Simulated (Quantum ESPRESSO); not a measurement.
## PtSe: equation of state with PBE

The system is PtSe.

```
Pt Se
1.0
     3.70187    0.00000    0.00000
    -1.85094    3.20591    0.00000
     0.00000    0.00000    3.61284
Pt Se
1 1
Cartesian
  0.0000 0.0000 0.0000
  1.8509 1.0686 1.8064
```

The cell comes from a database or a generator and needn't be the stable form of this composition.

| Quantity | Value |
| --- | --- |
| Program | Quantum ESPRESSO 7.5 |
| Task | equation of state |
| Functional | PBE |
| Potentials or basis | SSSP 1.3 efficiency PBE |
| Cutoff | 748 eV |
| Density cutoff | 5987 eV |
| k mesh | 8 × 8 × 7 |
| Occupations | fermi-dirac, width 0.05 eV |
| Spin | no spin polarisation |
| Mixing beta | 0.5 |
| Most SCF iterations | 120 |
| SCF threshold | 4e-10 Ry |

The equilibrium volume is 18.87 Å³/atom (rough: see the caveat) and the bulk modulus at fixed shape and positions is 127 GPa (rough).

Energy against volume, from the lowest point:
```tsv
volume (Å³/atom)	energy (meV/atom)
20.152	0.00
20.581	21.23
21.010	46.87
21.438	76.31
21.867	109.03
22.296	144.60
22.725	182.59
```

All runs of the series together: 4.2 min on 1 thread of Arm Neoverse V1 (shared host).

Caveat: the minimum lies near or beyond the end of the volumes run; the cell was scaled at fixed shape and fractional positions, which overstates the stiffness of a crystal with free parameters, most of all of layers and chains. The run has no spin-orbit coupling, so splittings on Pt are missing.
